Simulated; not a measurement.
**AlGaAs2 (ordered alloy on rocksalt lattice): optical response by level**

How does AlGaAs2 (ordered alloy on rocksalt lattice) absorb light if electrons and holes don't interact? The runs, in order: optics with PBE on 6×6×6; optics with r2SCAN on 6×6×6.

Computed with an electronic-structure code (plane waves, PAW; no local fields, no excitons, unless a step's input says otherwise).

3 further runs of the same task are left out: 3 that didn't finish. Runs told in other sessions of the task aren't counted.

### 1 The structure to begin with

It takes space group R-3m (No. 166, trigonal). The conventional cell has a = 3.717 Å, b = 3.717 Å, c = 18.707 Å, α = 90.00°, β = 90.00°, γ = 120.00°. Al (site symmetry -3m) is surrounded by 6 As at 2.63 Å. Ga (site symmetry -3m) is surrounded by 6 As at 2.68 Å. As (site symmetry 3m) is surrounded by 3 Al at 2.63 Å and 3 Ga at 2.68 Å.

As a file:

```
Al Ga As
1.0
     1.85843    1.07296    6.23564
    -1.85843    1.07296    6.23564
     0.00000   -2.14593    6.23564
Al Ga As
1 1 2
Direct
  0.00000 0.00000 0.00000
  0.50000 0.50000 0.50000
  0.25225 0.25225 0.25225
  0.74775 0.74775 0.74775
```

The cell was relaxed beforehand with r2SCAN; those runs aren't shown.

### 2 Optics, PBE

Contents of input.yaml:

```yaml
crystal:
  lattice:
    - [1.8584258963, 1.0729626915, 6.2356433369]
    - [-1.8584258963, 1.0729626915, 6.2356433369]
    - [0.0, -2.145925383, 6.2356433369]
  atoms:
    - { symbol: Al, position: [1.0, 0.0, 0.0] }
    - { symbol: Ga, position: [0.5, 0.5, 0.5] }
    - { symbol: As, position: [0.2522549748, 0.2522549748, 0.2522549748] }
    - { symbol: As, position: [0.7477450252, 0.7477450252, 0.7477450252] }
kpoints:
  mp_grid: { grid: [6, 6, 6] }
hamiltonian:
  xc: pbe
scf:
  occupations: { method: fermi_dirac, width: 0.02 }
output:
  optics:
    e_range: [0, 12]
    de: 0.05
    sigma: 0.1
    bands: { spectra_wanted_up_to: 12 }
```

Run with:

```console
dft run input.yaml --threads 4 --pin off --max-ram 3686MiB --backend cpu --events-out ev --progress --plain --runs-dir out
```

Output:

```text
Warning: RAYON_NUM_THREADS=4 ignored (pool sized by the plan → 4); use --threads N
basis.fft_grid_basis auto: the FFT boxes are laid along the combinations [[1, 0, -1], [0, 1, -1], [0, 0, 1]] of the cell's own vectors, 3.717, 3.717 and 6.595 Å long. The dense box has 25×25×45 points. Along the cell's own vectors, as sized, it would have 45×45×45, 3.24 times as many. Of the 12 symmetry operations that the crystal satisfies within crystal.symmetry.tolerance (time reversal apart; of a slab, those that keep its plane) the dense box along the cell's own vectors carries 12, and the one as laid loses 8 of those. basis.fft_grid_basis: typed keeps the cell's own vectors: state it where this run's energies or levels are differenced outside the engine with another run's, or held beside a run that keeps those vectors.
Engine: dft, aarch64-unknown-linux-gnu
Pseudopotentials: kind: paw
Pseudopotential: Al, paw, valence charge 3, recommended cutoff 420 eV (normal), Al.paw
Pseudopotential: Ga, paw, valence charge 13, recommended cutoff 420 eV (normal), Ga.paw
Pseudopotential: As, paw, valence charge 15, recommended cutoff 420 eV (normal), As.paw
Functional definition: PBE
  parameter kappa = 0.804
  parameter beta = 0.06672455060314922
  exchange = pbe_x(kappa = kappa, mu = beta*pi^2/3)
  correlation = pbe_c(beta = beta)
Crystal: 4 atoms, lattice volume = 74.604 Å³
Basis set: ecut = 420 eV, 1461 PW (Γ), FFT grids on a1−a3, a2−a3, a3
Bands: 28, of which v1, the nominal top of the filled ones, is band 23 counted from 1 (22 counted from 0)
Symmetry: 12 space group operations
Space group: R-3m (ITA 166), of the structure as read, at distance tolerance 4.2e-5 Å
k-points: 32 of 216
Non-local potential: Al, projectors of the file, l = 0: 2, l = 1: 2, l = 2: 1
Non-local potential: Ga, projectors of the file, l = 0: 2, l = 1: 2, l = 2: 3, l = 3: 1
Non-local potential: As, projectors of the file, l = 0: 2, l = 1: 2, l = 2: 3, l = 3: 1
PAW form: soft (Blöchl's): semilocal exchange-correlation on the pseudo side does not see the compensation charge
PAW one-centre angular grid: Al, 110 points (default); XC on 64 Gauss nodes
PAW one-centre angular grid: Ga, 590 points (default); XC on 64 Gauss nodes
PAW one-centre angular grid: As, 590 points (default); XC on 64 Gauss nodes
Initial density: superposition of atomic densities (neutral atoms: chi_scale 0, normalization atom), corrected by the library's trained network
Initial wavefunctions: pseudopotential atomic-orbital guess
Functional: x = pbe(κ = 0.804, μ = 0.2195149727645171), c = pbe(β = 0.06672455060314922)
SCF iter   1: F=—  HF=-14033.238190 eV  |F-HF|=—  |Δ(HF+E_count)|=         —  Δρ=3.39e-3  dr2=1.19e-2  ethr=1.77e-3  ⟨swp⟩=6.3  Hψ=3878  notcnv=0
preconditioner: auto → Kerker (q_TF=auto, 2.517 Å⁻¹)  [metal: Δε(μ)=0.030 eV  Ē_g=12.417 eV  σ=0.020 eV  W_gap=0.34  n_scr=22 (ndim 8)  ℏωp=21.9 eV  f_vac=0.000  D(μ)=1.81/eV (n_scr^D=16)]
SCF iter   2: F=—  HF=-14033.235348 eV  |F-HF|=—  |Δ(HF+E_count)|=   2.84e-3  Δρ=2.12e-3  dr2=4.61e-3  ethr=2.58e-5  ⟨swp⟩=2.0  Hψ=1302  notcnv=0  defer=18
SCF iter   3: F=—  HF=-14033.234708 eV  |F-HF|=—  |Δ(HF+E_count)|=   6.39e-4  Δρ=1.04e-3  dr2=5.88e-4  ethr=1.00e-5  ⟨swp⟩=2.0  Hψ=1436  notcnv=0  defer=18
SCF iter   4: F=—  HF=-14033.234059 eV  |F-HF|=—  |Δ(HF+E_count)|=   6.50e-4  Δρ=3.42e-4  dr2=7.42e-5  ethr=1.28e-6  ⟨swp⟩=2.0  Hψ=1330  notcnv=0  defer=18
SCF iter   5: F=—  HF=-14033.234058 eV  |F-HF|=—  |Δ(HF+E_count)|=   7.50e-7  Δρ=1.23e-4  dr2=1.51e-5  ethr=1.61e-7  ⟨swp⟩=2.0  Hψ=1276  notcnv=0  defer=18
SCF iter   6: F=—  HF=-14033.234053 eV  |F-HF|=—  |Δ(HF+E_count)|=   4.91e-6  Δρ=3.49e-5  dr2=1.40e-6  ethr=3.29e-8  ⟨swp⟩=2.0  Hψ=1280  notcnv=0  defer=18
SCF iter   7: F=—  HF=-14033.234052 eV  |F-HF|=—  |Δ(HF+E_count)|=   1.64e-6  Δρ=3.17e-5  dr2=5.79e-7  ethr=3.05e-9  ⟨swp⟩=2.0  Hψ=1604  notcnv=0  defer=18
SCF iter   8: F=—  HF=-14033.234051 eV  |F-HF|=—  |Δ(HF+E_count)|=   3.31e-7  Δρ=7.29e-6  dr2=3.96e-8  ethr=1.26e-9  ⟨swp⟩=2.0  Hψ=1595  notcnv=0  defer=18
SCF iter   9: F=—  HF=-14033.234051 eV  |F-HF|=—  |Δ(HF+E_count)|=   1.30e-8  Δρ=1.56e-6  dr2=1.75e-9  ethr=8.61e-11  ⟨swp⟩=2.0  Hψ=1284  notcnv=0  defer=18
SCF iter  10: F=—  HF=-14033.234051 eV  |F-HF|=—  |Δ(HF+E_count)|=  1.11e-10  Δρ=3.21e-7  dr2=1.59e-10  ethr=3.81e-12  ⟨swp⟩=2.0  Hψ=1279  notcnv=0  defer=18
SCF iter  11: F=—  HF=-14033.234051 eV  |F-HF|=—  |Δ(HF+E_count)|=  1.46e-11  Δρ=9.84e-8  dr2=1.22e-11  ethr=1.00e-12  ⟨swp⟩=1.8  Hψ=1176  notcnv=0  defer=18
SCF iter  12: F=-14033.234051 eV  HF=-14033.234051 eV  |F-HF|=1.82e-12  |Δ(HF+E_count)|=  1.82e-12  Δρ=2.14e-8  dr2=4.45e-13  ethr=1.00e-12  ⟨swp⟩=4.9  Hψ=2276  notcnv=0
SCF 1 converged in 12 iterations: F = -14033.234051 eV  dr2 = 4.45e-13
NSCF: frozen V_eff on 32 k-points
Optics k sum: 0 of 32 k-points
[...]
output.optics: what the bands over the 47 summed would add to eps1, eps2 and the energy-loss function is held between a lower and an upper bound (6 Lanczos steps). eps1, eps2 and their loss function (loss_summed_bands) are given on every row as the summed bands alone make them. Along an axis, on a row where the two bounds hold the loss function to about 1 % of the greater of itself and 0.5 % of |1/eps|, its cell (loss_completed) is given, with the completed eps1 and eps2 that it is formed of (a cell that is left empty reads nan in the table and null in the record). The two bounds hold it so along every axis on all 240 rows up to 12.000 eV. The run works to bound the rows up to 12.000 eV and no higher ones: a peak of the loss function over that energy may be left empty with no warning. To have the run work for it, set output.optics.bands.spectra_wanted_up_to to a higher energy. perfect_screening_sum, loss_f_sum_n_eff and, beside carriers, perfect_screening_limit are those of loss_summed_bands: over the bounded function the two sums would run over rows that are not all bounded, and lack what the bands left out lay past the top of the energy grid. Bounded is said of the bands left out alone, which are those that the basis at basis.ecutwfc holds: it says nothing of that cutoff, of the k-point mesh, of what the sum inside its cells errs by (eps2_relative_error), of the factors of all_electron_strengths, nor of how far the SCF is converged. The bands left out are taken at the k-points, and what their mean over the points' cells stands off that by is in neither bound: the run's estimate of it, which the test of a row counts in, is 0.02 % of |eps| at the most among the values given; where the mean stood off by over 0.5 % the points' spread read 0.1 to 3 times that
SCF converged after 12 iterations
Free energy (F): -14033.234051 eV
Harris-Foulkes:  -14033.234051 eV  (|F-HF|=1.82e-12)
Internal energy: -14033.231606 eV  (E = F + TS)
E sigma→0 (E₀):  -14033.232829 eV
Entropy (-TS):   -0.002445 eV (-0.611 meV/atom)
Fermi energy:    10.012538 eV
--- Per-component energies (eV) ---
  E_band       = -473.840486
  E_kinetic    = 345.523561
  E_local      = -5532.558049  (includes V_loc(G=0)·N_el)
  E_nonlocal   = -906.834592
  E_hartree    = 2908.080322
  E_xc         = -268.068865
  E_vxc        = -246.589666  (∫ρ·V_xc dr)
  E_paw        = -6125.696058  (= ΣΔE_a)
  E_vpaw       = 50.457742  (= ΣTr[D̂ρ^β])
  E_aug_tail   = -0.000111  (compensation charges beyond the density's cutoff)
  E_ewald      = -4453.677814
  E_smearing   = -0.002445  (= −TS)
  E_closure    = -0.000000  (closes the sum)
  Σ components = -14033.234051   (vs F -14033.234051, Δ=0.00e0)
--- Band table (eV; the first three rows and the last of 32) ---
  k-point 0: bands = ["-25.1673", "-25.1673", "-25.1667", "-25.1667", "-25.1481", "-25.1481", "-25.1455", "-25.1455", "-25.1369", "-25.1360", "-4.7877", "-4.7877", "-4.7635", "-4.7412", "-4.7412", "-3.2252", "-1.0042", "2.4259", "9.9298", "10.1295", "10.1295", "10.3035", "10.3035", "10.9720", "13.1261", "13.3395", "13.3395", "15.1699"]
  k-point 1: bands = ["-25.1673", "-25.1667", "-25.1664", "-25.1659", "-25.1482", "-25.1480", "-25.1460", "-25.1456", "-25.1364", "-25.1356", "-4.8113", "-4.7824", "-4.7573", "-4.7464", "-4.7376", "-2.8712", "-0.7671", "2.8509", "7.6979", "7.8504", "9.4386", "9.7263", "9.7545", "11.6627", "13.2405", "14.4768", "14.6448", "15.3621"]
  k-point 2: bands = ["-25.1674", "-25.1669", "-25.1647", "-25.1644", "-25.1484", "-25.1476", "-25.1471", "-25.1461", "-25.1353", "-25.1348", "-4.8598", "-4.7781", "-4.7612", "-4.7376", "-4.7236", "-1.8631", "-0.2821", "3.7483", "5.2962", "5.4571", "8.6494", "8.8204", "8.8821", "10.5185", "11.4237", "14.9788", "15.7621", "15.8289"]
  k-point 31: bands = ["-25.1671", "-25.1671", "-25.1669", "-25.1669", "-25.1471", "-25.1471", "-25.1465", "-25.1465", "-25.1365", "-25.1365", "-4.7876", "-4.7876", "-4.7617", "-4.7412", "-4.7412", "-2.4389", "-2.4155", "5.1905", "5.6811", "9.9859", "9.9859", "10.3220", "10.3220", "13.1245", "13.3035", "14.6238", "14.6238", "15.0600"]
```

It took 1.8 min on 4 threads of Arm Neoverse V1, shared host; peak memory 1 GiB.

optics.tsv begins:

```
# eps2_relative_error = 0.0027
# drude_weight_relative_error = 0.0500
# drude_damping_ev = 0e0
# drude_plasma_energy_squared_ev2(xx yy zz xy xz yz) = 46.280280 46.280280 51.050163 -0.000000 0.000000 -0.000000
# drude_plasma_energy_ev(xx yy zz) = 6.802961 6.802961 7.144940
# f_sum_n_eff(xx yy zz) = 17.329856 17.329856 17.344546 of n_electrons = 46.000000
# n_bands = 47
# n_bands_set_by = photon_energy
# valid_up_to_ev = 17.435098
```

The dielectric function from optics.tsv (yy equals xx), one row in 6 (narrow peaks fall between the rows):

```tsv
E (eV)	ε₂ xx	ε₂ zz	ε₁ xx	ε₁ zz
0.05	99.38	55.62	-18212.00	-20244.00
0.35	125.03	88.19	-403.06	-400.31
0.65	20.72	18.11	-126.16	-128.17
0.95	11.84	7.96	-42.10	-44.90
1.25	7.48	5.33	-16.68	-15.35
1.55	7.83	6.38	4.95	4.55
1.85	24.25	24.41	16.91	19.86
2.15	32.37	22.35	8.30	3.42
2.45	37.41	32.85	-0.09	17.01
2.75	31.30	47.85	-12.25	-5.22
3.05	21.59	25.76	-12.27	-15.94
3.35	17.36	19.83	-11.82	-14.04
3.65	13.95	15.66	-11.25	-12.99
3.95	10.76	12.20	-10.19	-11.71
4.25	8.78	9.82	-7.81	-9.66
4.55	8.85	9.40	-7.14	-9.03
4.85	7.93	8.12	-7.10	-9.46
5.15	5.91	5.16	-6.72	-8.36
5.45	5.07	3.86	-3.56	-5.86
5.75	7.80	5.78	-5.13	-3.52
6.05	6.23	6.04	-6.03	-5.44
6.35	5.10	5.12	-5.70	-5.96
6.65	4.41	4.02	-5.52	-5.68
6.95	3.58	3.34	-5.20	-5.14
7.25	2.99	2.90	-4.76	-4.77
7.55	2.54	2.43	-4.34	-4.40
7.85	2.22	2.08	-3.97	-3.99
8.15	1.95	1.82	-3.64	-3.65
8.45	1.66	1.58	-3.36	-3.32
8.75	1.42	1.38	-3.03	-3.05
9.05	1.25	1.21	-2.73	-2.75
9.35	1.14	1.10	-2.43	-2.49
9.65	1.08	0.99	-2.21	-2.26
9.95	1.00	0.90	-2.02	-2.05
10.25	0.94	0.86	-1.86	-1.86
10.55	0.87	0.80	-1.74	-1.72
10.85	0.79	0.73	-1.59	-1.59
11.15	0.72	0.65	-1.45	-1.42
11.45	0.68	0.64	-1.31	-1.28
11.75	0.66	0.64	-1.20	-1.17
```

Tallest peaks of ε₂ (mean of the periodic axes): 176.6 at 0.20 eV, 31.5 at 2.00 eV, 38.6 at 2.65 eV. The bands are partly filled, so the low end hangs on the mesh and the damping.

(Continued in part 2 of 2.)
